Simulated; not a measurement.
# ScGeSe: one candidate of a structure search, part 2 of 2

Where does this trial cell of ScGeSe go when cell and atoms are let free?

DFT PBE, scalar-relativistic, plane waves, PAW. Earlier steps stand in the parts before.

## Step 4: Spin check on a coarse mesh

input.yaml

```yaml
crystal:
  lattice:
    - [3.9423333002, 0.0, 0.0]
    - [0.0, 3.9423333002, 0.0]
    - [0.0, 0.0, 5.0921387621]
  atoms:
    - { symbol: Sc, position: [0.5, 0.5, 0.5], spin: 1.0 }
    - { symbol: Ge, position: [0.0, 0.0, 0.0] }
    - { symbol: Se, position: [0.5, 0.5, 0.0] }
basis:
  ecutwfc: 420
kpoints:
  mp_grid: { grid: [4, 4, 4] }
hamiltonian:
  xc: pbe
scf:
  occupations: { method: gaussian, width: 0.1 }
  lower_state_search: "off"
output:
  forces: true
  stress: true
  eigenvalues: true
  populations: true
magnetization:
  spin_polarized: true
```

Command:

```bash
$ dft run input.yaml --threads 1 --pin off --max-ram 2560MiB --backend cpu --events-out ev --progress --plain --runs-dir out
```

The program printed, shortened:

```text
[...]
SCF converged after 17 iterations
Magnetization: 0.4764 μB (20.7382 up, 20.2618 down)
Absolute magnetization: 0.5453 μB (∫|ρ↑−ρ↓|, with the PAW one-centre terms)
Spin contamination: 0.0161 ħ² per cell (⟨S²⟩ above its minimum at these occupations)
Per-site moments (μB) at R_I (Å): [(0.25350842744338453, 1.0502536196831251), (-0.016238949897631867, 1.1499058767359467), (-0.00587071002787172, 1.0502536196831251)]
Free energy (F): -11900.294301 eV
[...]
E sigma→0 (E₀):  -11900.288839 eV
Entropy (-TS):   -0.010924 eV (-3.641 meV/atom)
Fermi energy:    8.354386 eV
[...]
--- Forces (eV/Å), atoms counted from 1 ---
  atom   1  Sc     0.00000000     0.00000000     0.00000000
  atom   2  Ge    -0.00000000     0.00000000     0.00000000
  atom   3  Se    -0.00000000    -0.00000000     0.00000000
[...]
--- Stress (GPa, compression-positive) ---
       -0.227884       0.000000       0.000000
        0.000000      -0.227884       0.000000
        0.000000       0.000000       0.606624
  P = ⅓ Tr σ = 0.0503 GPa (0.503 kbar)
--- Band table (eV; the first three rows and the last of 36) ---
  k-point 0 ↑: bands = ["-42.3763", "-40.2427", "-40.2401", "-40.1684", "-40.1684", "-40.1558", "-21.0425", "-21.0425", "-20.9224", "-16.7414", "-16.7390", "-16.6363", "-16.6363", "-16.6112", "-6.5202", "1.4532", "3.7725", "4.4073", "4.4073", "6.9531", "7.9241", "9.1187", "9.1187", [...]
--- Löwdin populations: 3 sites ---
  site symbol       q [e]    m [muB]
     0     Sc     10.3797     0.4954
     1     Ge     14.2889    -0.0340
     2     Se     16.1771    -0.0139
  spilling = 0.003764 (of n_electrons = 41.000000)
```

Wall time 8.8 s (1 thread of Intel Xeon Platinum 8259CL at 2.50GHz (Skylake/Cascade Lake), shared host); peak memory 0.45 GiB.

Site by site:

```tsv
atom	moment in the atom's sphere (μB)	Löwdin electrons
Sc1	0.25	10.38
Ge2	-0.02	14.29
Se3	-0.01	16.18
```

The Löwdin counts miss 0.15 of the 41 electrons, which the atomic orbitals do not span, so they are no charges.

The same cell is solved with trial moments on Sc. The largest site moment that stays is 0.25 μB and the cell's total 0.48 μB. The workflow keeps spin only above 0.25 μB on a site, so spin is kept from here on.

## Step 5: Relaxation on the finer mesh

The end of the coarse run is made exact in the group found at a tolerance of 0.06 Å and reduced to its primitive cell.

input.yaml

```yaml
crystal:
  lattice:
    - [3.9423333002, 0.0, 0.0]
    - [0.0, 3.9423333002, 0.0]
    - [0.0, 0.0, 5.0921387621]
  atoms:
    - { symbol: Sc, position: [0.5, 0.5, 0.5], spin: 0.28 }
    - { symbol: Ge, position: [0.0, 0.0, 0.0] }
    - { symbol: Se, position: [0.5, 0.5, 0.0] }
basis:
  ecutwfc: 420
kpoints:
  mp_grid: { grid: [12, 12, 10] }
hamiltonian:
  xc: pbe
scf:
  occupations: { method: gaussian, width: 0.1 }
output:
  forces: true
  stress: true
  eigenvalues: true
  populations: true
  write_density: true
  write_potential: true
  elf: true
  volumetric_format: npy
magnetization:
  spin_polarized: true
relax:
  adjacent_minimum: "off"
  f_tol: 0.01
  max_steps: 80
  cell: { stress_tol: 0.05 }
```

Command:

```bash
$ dft run input.yaml --threads 1 --pin off --max-ram 2560MiB --backend cpu --events-out ev --progress --plain --runs-dir out
```

The program printed:

```text
Warning: RAYON_NUM_THREADS=1 ignored (pool sized by the plan → 1); use --threads N
[... 10 set-up lines as earlier in the session ...]
Crystal: 3 atoms, lattice volume = 79.142 Å³
Basis set: ecut = 420 eV, 1577 PW (Γ), exchange–correlation on 54×54×72 points (8 copies of the dense FFT grid, shifted against one another)
Bands: 25, of which v1, the nominal top of the filled ones, is band 21 counted from 1 (20 counted from 0)
[... 1 set-up line as earlier in the session ...]
Space group: P4/mmm (ITA 123), of the structure as read, at distance tolerance 4.3e-5 Å
Magnetic group: BNS 123.339 (UNI 999), of the structure as read, at distance tolerance 4.3e-5 Å
k-points: 168 of 1440
[... 7 set-up lines as earlier in the session ...]
Initial density: superposition of atomic densities (chi_scale 0.1, normalization cell, long waves kept (reshape's long-wave potential 0.01 eV rms))
Starting moments: Σ|m| = 0.28 μB on 1 of 3 sites
[... 2 set-up lines as earlier in the session ...]
SCF iter   1: F=—  HF=-11900.868523 eV  |F-HF|=—  |Δ(HF+E_count)|=         —  Δρ=3.11e-2 (↑3.11e-2 ↓3.06e-2)  dr2=6.47e0  dr2_m=6.17e-3  M=0.282 μB ∫|m|=0.317 μB  β_m=0.30  ethr=3.10e-3  ⟨swp⟩=4.7  Hψ=29029  notcnv=0
Mixer restart at iter 1: flushing history
preconditioner: auto → Kerker (q_TF=auto, 2.445 Å⁻¹)  [metal: Δε(μ)=0.004 eV  Ē_g=6.042 eV  σ=0.100 eV  W_gap=0.02  n_scr=18 (ndim 8)  ℏωp=15.0 eV  f_vac=0.000  D(μ)=2.65/eV (n_scr^D=18)]
spin=Collinear: Kerker preconditioning applied to the charge; magnetization (m = ρ↑ − ρ↓) channel mixes plain (no charge-response kernel on spin).
SCF iter   2: F=—  HF=-11900.793305 eV  |F-HF|=—  |Δ(HF+E_count)|=   7.52e-2  Δρ=1.93e-2 (↑1.93e-2 ↓1.92e-2)  dr2=2.89e0  dr2_m=3.99e-3  M=0.299 μB ∫|m|=0.334 μB  β_m=0.53  ethr=3.10e-3  ⟨swp⟩=2.0  Hψ=13352  notcnv=0  defer=22
SCF iter   3: F=—  HF=-11900.306284 eV  |F-HF|=—  |Δ(HF+E_count)|=   4.87e-1  Δρ=5.90e-3 (↑5.90e-3 ↓5.46e-3)  dr2=1.58e-1  dr2_m=4.21e-4  M=0.342 μB ∫|m|=0.380 μB  β_m=0.71  ethr=3.10e-3  ⟨swp⟩=3.1  Hψ=18671  notcnv=0  defer=22
SCF iter   4: F=—  HF=-11900.334132 eV  |F-HF|=—  |Δ(HF+E_count)|=         —  Δρ=1.85e-3 (↑1.78e-3 ↓1.85e-3)  dr2=2.16e-2  dr2_m=7.62e-5  M=0.361 μB ∫|m|=0.411 μB  β_m=0.71  ethr=3.86e-4  ⟨swp⟩=2.5  Hψ=15802  notcnv=0  defer=26
Mixer restart at iter 4: flushing history
SCF iter   5: F=—  HF=-11900.332255 eV  |F-HF|=—  |Δ(HF+E_count)|=   1.88e-3  Δρ=1.07e-3 (↑1.07e-3 ↓1.06e-3)  dr2=9.79e-3  dr2_m=9.10e-5  M=0.373 μB ∫|m|=0.429 μB  β_m=0.86  ethr=5.27e-5  ⟨swp⟩=2.9  Hψ=15026  notcnv=0  defer=25
SCF iter   6: F=—  HF=-11900.330828 eV  |F-HF|=—  |Δ(HF+E_count)|=   1.43e-3  Δρ=5.38e-4 (↑5.23e-4 ↓5.38e-4)  dr2=2.16e-3  dr2_m=3.55e-5  M=0.390 μB ∫|m|=0.452 μB  β_m=0.79  ethr=2.39e-5  ⟨swp⟩=2.0  Hψ=14881  notcnv=0  defer=25
SCF iter   7: F=—  HF=-11900.330019 eV  |F-HF|=—  |Δ(HF+E_count)|=   8.09e-4  Δρ=2.44e-4 (↑2.44e-4 ↓2.00e-4)  dr2=2.58e-4  dr2_m=9.20e-6  M=0.403 μB ∫|m|=0.469 μB  β_m=0.87  ethr=5.27e-6  ⟨swp⟩=2.0  Hψ=14989  notcnv=0  defer=25
SCF iter   8: F=—  HF=-11900.329985 eV  |F-HF|=—  |Δ(HF+E_count)|=   3.47e-5  Δρ=7.51e-5 (↑7.25e-5 ↓7.51e-5)  dr2=1.49e-5  dr2_m=6.52e-7  M=0.408 μB ∫|m|=0.477 μB  β_m=0.86  ethr=6.28e-7  ⟨swp⟩=2.0  Hψ=12335  notcnv=0  defer=25
SCF iter   9: F=—  HF=-11900.329986 eV  |F-HF|=—  |Δ(HF+E_count)|=   1.18e-6  Δρ=4.33e-5 (↑3.17e-5 ↓4.33e-5)  dr2=6.62e-6  dr2_m=1.45e-7  M=0.409 μB ∫|m|=0.479 μB  β_m=0.81  ethr=3.64e-8  ⟨swp⟩=2.0  Hψ=12328  notcnv=0  defer=25
SCF iter  10: F=—  HF=-11900.329986 eV  |F-HF|=—  |Δ(HF+E_count)|=   4.82e-9  Δρ=2.27e-5 (↑1.88e-5 ↓2.27e-5)  dr2=1.23e-6  dr2_m=1.54e-7  M=0.410 μB ∫|m|=0.480 μB  β_m=0.91  ethr=1.61e-8  ⟨swp⟩=2.0  Hψ=12289  notcnv=0  defer=25
SCF iter  11: F=—  HF=-11900.329987 eV  |F-HF|=—  |Δ(HF+E_count)|=   1.08e-6  Δρ=1.96e-5 (↑1.96e-5 ↓7.82e-6)  dr2=3.54e-7  dr2_m=9.89e-8  M=0.411 μB ∫|m|=0.481 μB  β_m=0.95  ethr=3.00e-9  ⟨swp⟩=2.7  Hψ=14352  notcnv=0  defer=25
SCF iter  12: F=—  HF=-11900.329987 eV  |F-HF|=—  |Δ(HF+E_count)|=   2.63e-7  Δρ=6.71e-6 (↑5.62e-6 ↓6.71e-6)  dr2=2.01e-8  dr2_m=2.43e-8  M=0.412 μB ∫|m|=0.482 μB  β_m=0.98  ethr=8.63e-10  ⟨swp⟩=2.0  Hψ=15380  notcnv=0  defer=25
SCF iter  13: F=—  HF=-11900.329987 eV  |F-HF|=—  |Δ(HF+E_count)|=   1.13e-7  Δρ=3.81e-6 (↑2.40e-6 ↓3.81e-6)  dr2=1.37e-8  dr2_m=6.31e-9  M=0.412 μB ∫|m|=0.482 μB  β_m=0.99  ethr=4.91e-11  ⟨swp⟩=2.2  Hψ=15472  notcnv=0  defer=25
SCF iter  14: F=—  HF=-11900.329987 eV  |F-HF|=—  |Δ(HF+E_count)|=   3.55e-8  Δρ=1.20e-6 (↑1.20e-6 ↓8.81e-7)  dr2=9.84e-10  dr2_m=6.23e-10  M=0.412 μB ∫|m|=0.483 μB  β_m=0.99  ethr=3.33e-11  ⟨swp⟩=2.3  Hψ=15498  notcnv=0  defer=25
iter 15 did not close the SCF: its close was put off until two iterations running show no level that it waits for move by more than its bar (scf_convergence_deferred on its scf_iter line)
SCF iter  15: F=-11900.329987 eV  HF=-11900.329987 eV  |F-HF|=1.78e-10  |Δ(HF+E_count)|=   2.48e-9  Δρ=2.72e-7 (↑2.72e-7 ↓1.69e-7)  dr2=2.76e-10  dr2_m=3.41e-12  M=0.413 μB ∫|m|=0.483 μB  β_m=1.00  ethr=2.40e-12  ⟨swp⟩=4.5  Hψ=41784  notcnv=0
iter 16 did not close the SCF: its close was put off until two iterations running show no level that it waits for move by more than its bar (scf_convergence_deferred on its scf_iter line)
SCF iter  16: F=-11900.329987 eV  HF=-11900.329987 eV  |F-HF|=7.28e-12  |Δ(HF+E_count)|=  1.46e-11  Δρ=5.53e-8 (↑5.53e-8 ↓5.13e-8)  dr2=1.55e-11  dr2_m=1.50e-13  M=0.413 μB ∫|m|=0.483 μB  β_m=1.00  ethr=1.00e-12  ⟨swp⟩=4.0  Hψ=35069  notcnv=0
SCF iter  17: F=-11900.329987 eV  HF=-11900.329987 eV  |F-HF|=5.46e-12  |Δ(HF+E_count)|=  1.82e-12  Δρ=2.23e-8 (↑2.23e-8 ↓1.95e-8)  dr2=2.00e-12  dr2_m=6.73e-15  M=0.413 μB ∫|m|=0.483 μB  ethr=1.00e-12  ⟨swp⟩=3.9  Hψ=34154  notcnv=0
the search or the solves at the SCF's close seem to have found levels that the self-consistency loop had missed (the run counts 1). By its estimate they hold under 1e-12 electrons; where the run keeps them, the occupations were computed again with them
SCF 1 converged in 17 iterations: F = -11900.329987 eV  dr2 = 2.00e-12
relax step   1: F+E_penalty+E_count = -11900.32998738 eV  Δ(F+E_penalty+E_count) = +0.000e0 eV  max|allowed force component| = 4.470e-29 eV/Å  Δτ_max = 0.0000 Å  P = -0.101 GPa  Ω = 79.142 Å³  (17 SCF iters, accepted)
[... 18 lines left out ...]
relax step   2: F+E_penalty+E_count = -11900.33088050 eV  Δ(F+E_penalty+E_count) = -8.931e-4 eV  max|allowed force component| = 4.273e-30 eV/Å  Δτ_max = 0.0000 Å  P = +0.030 GPa  Ω = 78.754 Å³  energy of the carried Pulay correction = +4.408e-5 eV  (9 SCF iters, dr2 threshold 3.00e-7 eV, accepted)
[... 10 lines left out ...]
relax step   3: F+E_penalty+E_count = -11900.33083768 eV  Δ(F+E_penalty+E_count) = +4.281e-5 eV  max|allowed force component| = 4.930e-32 eV/Å  Δτ_max = 0.0000 Å  P = +0.030 GPa  Ω = 78.754 Å³  stress off target by 4.82e-2 GPa  SCF on the basis re-selected at this cell (its energy is not comparable with the rows above)  (6 SCF iters)
basis re-selected at this cell: Δ(F+E_penalty+E_count) = +4.281e-5 eV, ΔP = +0.000 GPa vs the last step (what re-selecting the basis moved, of the pressure what is left beyond the Pulay correction that the steps carried, after the strain that the cell walked since its last selection, with what the two solves' SCF thresholds leave and, on support functions, any second-order correction that the steps lacked; it is no measure of the basis error at this ecutwfc). This SCF's stress stands 4.82e-2 GPa from its target on what of the cell is left free (relax.cell.stress_tol is 5.00e-2 GPa) and its largest allowed force component is 4.93e-32 eV/Å (relax.f_tol is 1.00e-2 eV/Å): within both
SCF converged after 6 iterations
Magnetization: 0.4296 μB (20.7148 up, 20.2852 down)
Absolute magnetization: 0.4996 μB (∫|ρ↑−ρ↓|, with the PAW one-centre terms)
Spin contamination: 0.0116 ħ² per cell (⟨S²⟩ above its minimum at these occupations)
Per-site moments (μB) at R_I (Å): [(0.23599558596354683, 1.0527665796650136), (-0.01895570916103589, 1.145710860659603), (-0.003223402987491327, 1.0527665796650136)]
Free energy (F): -11900.330838 eV
Harris-Foulkes:  -11900.330838 eV  (|F-HF|=1.82e-12)
Internal energy: -11900.321882 eV  (E = F + TS)
E sigma→0 (E₀):  -11900.326360 eV
Entropy (-TS):   -0.008955 eV (-2.985 meV/atom)
Fermi energy:    8.385092 eV
--- Per-component energies (eV) ---
  E_band       = -740.269356
  E_kinetic    = 488.521171
  E_local      = -6281.058320  (includes V_loc(G=0)·N_el)
  E_nonlocal   = -98.877623
  E_hartree    = 2820.926533
  E_xc         = -283.611874
  E_vxc        = -291.020350  (∫ρ·V_xc dr)
  E_paw        = -4881.031070  (= ΣΔE_a)
  E_vpaw       = -199.687077  (= ΣTr[D̂ρ^β])
  E_aug_tail   = -0.000222  (compensation charges beyond the density's cutoff)
  E_ewald      = -3665.190478
  E_smearing   = -0.008955  (= −TS)
  E_closure    = -0.000000  (closes the sum)
  Σ components = -11900.330838   (vs F -11900.330838, Δ=0.00e0)
--- Forces (eV/Å), atoms counted from 1 ---
  atom   1  Sc     0.00000000     0.00000000     0.00000000
  atom   2  Ge    -0.00000000     0.00000000     0.00000000
  atom   3  Se    -0.00000000     0.00000000     0.00000000
  max |Σ_I F_I| component: 1.48e-31 eV/Å
--- Stress (GPa, compression-positive) ---
        0.020661       0.000000       0.000000
        0.000000       0.020661       0.000000
        0.000000       0.000000       0.048193
  P = ⅓ Tr σ = 0.0298 GPa (0.298 kbar)
--- Band table (eV; the first three rows and the last of 336) ---
  k-point 0 ↑: bands = ["-42.2741", "-40.1885", "-40.1864", "-40.1194", "-40.1194", "-40.1086", "-20.9315", "-20.9315", "-20.8395", "-16.6671", "-16.6650", "-16.5648", "-16.5648", "-16.5415", "-6.4966", "1.5533", "3.7902", "4.4553", "4.4553", "7.0019", "8.0021", "9.2204", "9.2204", "9.8518", "9.9618"]
[... 3 lines left out ...]
--- Relaxed structure (2 steps of the walk, 2 accepted, 1 SCFs on fresh bases) ---
  F+E_penalty+E_count = -11900.33083768 eV   max|allowed force component| = 4.930e-32 eV/Å   (the final SCF, on the basis selected at the relaxed cell)
  cell:  # Å, volume = 78.7536 Å³
    - [3.927951121704149, 8.842224274904824e-35, 0.0]
    - [8.842224274904824e-35, 3.927951121704149, 0.0]
    - [0.0, 0.0, 5.1043228104970355]
  atoms:
    - { symbol: Sc, position: [0.5, 0.5, 0.5] }
    - { symbol: Ge, position: [1.6284179932135881e-34, 1.628417993213588e-35, 0.0] }
    - { symbol: Se, position: [0.5, 0.5, 0.0] }
--- Löwdin populations: 3 sites ---
  site symbol       q [e]    m [muB]
     0     Sc     10.3755     0.4541
     1     Ge     14.3015    -0.0393
     2     Se     16.1741    -0.0076
  spilling = 0.003633 (of n_electrons = 41.000000)
```

Wall time 2.8 min (1 thread of Intel Xeon Platinum 8259CL at 2.50GHz (Skylake/Cascade Lake), shared host); peak memory 0.83 GiB.

Relaxation path:

```
step  E - E(step 1) (eV/cell)  largest force component (eV/Å)  pressure (GPa)  volume (Å³)
   1                   0.0000                          0.0000           -0.10        79.14
   2                  -0.0009                          0.0000            0.03        78.75
   3                  -0.0009                          0.0000            0.03        78.75
```

Step 1 is the start. Step 3 repeats the geometry before it on a plane-wave basis chosen anew for that cell, so its energy need not be comparable with the rows above.

|  | before | after | change |
| --- | --- | --- | --- |
| a (Å) | 3.942 | 3.928 | -0.4 % |
| b (Å) | 3.942 | 3.928 | -0.4 % |
| c (Å) | 5.092 | 5.104 | +0.2 % |
| volume (Å³/atom) | 26.38 | 26.25 | -0.5 % |
| shortest distance (Å) | 2.546 | 2.552 | +0.2 % |
| space group (0.01 Å) | P4/mmm | P4/mmm | same |

Forces and stress were held to the start's 16 operations: a distortion of lower symmetry was not tested.

Site by site:

```tsv
atom	moment in the atom's sphere (μB)	Löwdin electrons
Sc1	0.24	10.38
Ge2	-0.02	14.30
Se3	0.00	16.17
```

Density in a lattice plane of the grid's cell (edges 3.93 and 5.10 Å, at 0.500 of the third edge), which holds Sc and Se.

Values in e/Å³, 12 rows by 10 columns:
```
 0.06  0.10  0.25  0.72  3.70 10.49  3.70  0.72  0.25  0.10
 0.06  0.07  0.16  0.38  0.74  1.02  0.74  0.38  0.16  0.07
 0.05  0.06  0.09  0.18  0.33  0.42  0.33  0.18  0.09  0.06
 0.05  0.05  0.08  0.17  0.59  1.07  0.59  0.17  0.08  0.05
 0.06  0.06  0.11  0.63  3.47  5.64  3.47  0.63  0.11  0.06
 0.06  0.07  0.16  1.29  5.98  7.43  5.98  1.29  0.16  0.07
 0.06  0.06  0.11  0.63  3.47  5.64  3.47  0.63  0.11  0.06
 0.05  0.05  0.08  0.17  0.59  1.07  0.59  0.17  0.08  0.05
 0.05  0.06  0.09  0.18  0.33  0.42  0.33  0.18  0.09  0.06
 0.06  0.07  0.16  0.38  0.74  1.02  0.74  0.38  0.16  0.07
 0.06  0.10  0.25  0.72  3.70 10.49  3.70  0.72  0.25  0.10
 0.04  0.10  0.30  1.03 11.87 45.28 11.87  1.03  0.30  0.10
```
Columns run along the first of these edges and rows up along the second, over one cell in 10 and 12 even steps from the bottom left corner. Atoms in the plane (fractional): Sc at (0.50, 0.50), Se at (0.50, 0.00).

ELF in the same plane.

Ten even steps from ' ' (0.00) to '@' (0.82):
```
  ..::++##@@%%##==--==##%%@@##++::..
  ..::++##%%@@@@%%##%%@@@@%%##++::..
  ..::==**%%@@@@@@@@@@@@@@%%**==::..
  ....--++##%%@@@@@@@@@@%%##++--....
......::--====++++++++++====--::....
::::............::::::............::
----::..    ::==**##**==::    ..::--
++==::....--**%%%%%%%%%%**--....::==
**++--::::++%%%%++--++%%%%++::::--++
##**--::--##@@##::  ::##@@##--::--**
**++--::::++%%%%++--++%%%%++::::--++
++==::....--**%%%%%%%%%%**--....::==
----::..    ::==**##**==::    ..::--
::::............::::::............::
......::--====++++++++++====--::....
  ....--++##%%@@@@@@@@@@%%##++--....
  ..::==**%%@@@@@@@@@@@@@@%%**==::..
  ..::++##%%@@@@%%##%%@@@@%%##++::..
  ..::++##@@%%##==--==##%%@@##++::..
  ..::++%%@@%%++::..::++%%@@%%++::..
```
Columns run along the first of these edges and rows up along the second, over one cell in 18 and 20 even steps from the bottom left corner. Atoms in the plane (fractional): Sc at (0.50, 0.50), Se at (0.50, 0.00).

Both are smooth fields of the valence electrons: close to the nuclei they are not physical.

Spin density (up less down) in a lattice plane of the grid's cell (edges 3.93 and 5.10 Å, at 0.500 of the third edge), which holds Sc and Se.

Values in e/Å³, 12 rows by 10 columns:
```
0.00 0.00 0.00 0.00 0.00 0.00 0.00 0.00 0.00 0.00
0.00 0.00 0.00 0.00 0.00 0.00 0.00 0.00 0.00 0.00
0.01 0.00 0.00 0.00 0.00 0.00 0.00 0.00 0.00 0.00
0.01 0.01 0.01 0.01 0.01 0.01 0.01 0.01 0.01 0.01
0.02 0.02 0.03 0.05 0.06 0.07 0.06 0.05 0.03 0.02
0.02 0.02 0.04 0.12 0.17 0.19 0.17 0.12 0.04 0.02
0.02 0.02 0.03 0.05 0.06 0.07 0.06 0.05 0.03 0.02
0.01 0.01 0.01 0.01 0.01 0.01 0.01 0.01 0.01 0.01
0.01 0.00 0.00 0.00 0.00 0.00 0.00 0.00 0.00 0.00
0.00 0.00 0.00 0.00 0.00 0.00 0.00 0.00 0.00 0.00
0.00 0.00 0.00 0.00 0.00 0.00 0.00 0.00 0.00 0.00
0.00 0.00 0.00 0.00 0.00 0.00 0.00 0.00 0.00 0.00
```
Columns run along the first of these edges and rows up along the second, over one cell in 10 and 12 even steps from the bottom left corner. Atoms in the plane (fractional): Sc at (0.50, 0.50), Se at (0.50, 0.00).

Maxima of ELF outside the ion cores: 0.83 in the shell around Se, 0.8 Å from Se; 0.70 beside Ge, off the lines to its neighbours, 1.4 Å from Ge; 0.59 between the atoms, 2.0 Å from Sc.

## Step 6: Summary of results

This closing draws on all 2 parts. Changes of volume or cell count from the first structure of part 1.

| quantity | value |
| --- | --- |
| symmetry at the end (tolerance 0.05 Å) | space group P4/mmm (No. 123) |
| conventional cell | a = 3.928 Å, b = 3.928 Å, c = 5.104 Å, α = 90.00°, β = 90.00°, γ = 90.00° |
| volume | 26.25 Å³/atom |
| energy over the elements | -0.15 eV/atom |
| gap on the mesh | none (metal) |
| total moment | 0.43 μB/cell |

In words: The space group P4/mmm (No. 123) is kept, and the volume per atom grows by 63.2 % from the first guess. A negative formation energy is needed for stability but isn't enough; other structures and compounds were not set against it here. No finished test with a distortion of lower symmetry is shown, so the end may be a saddle point. Other magnetic orders were not searched.
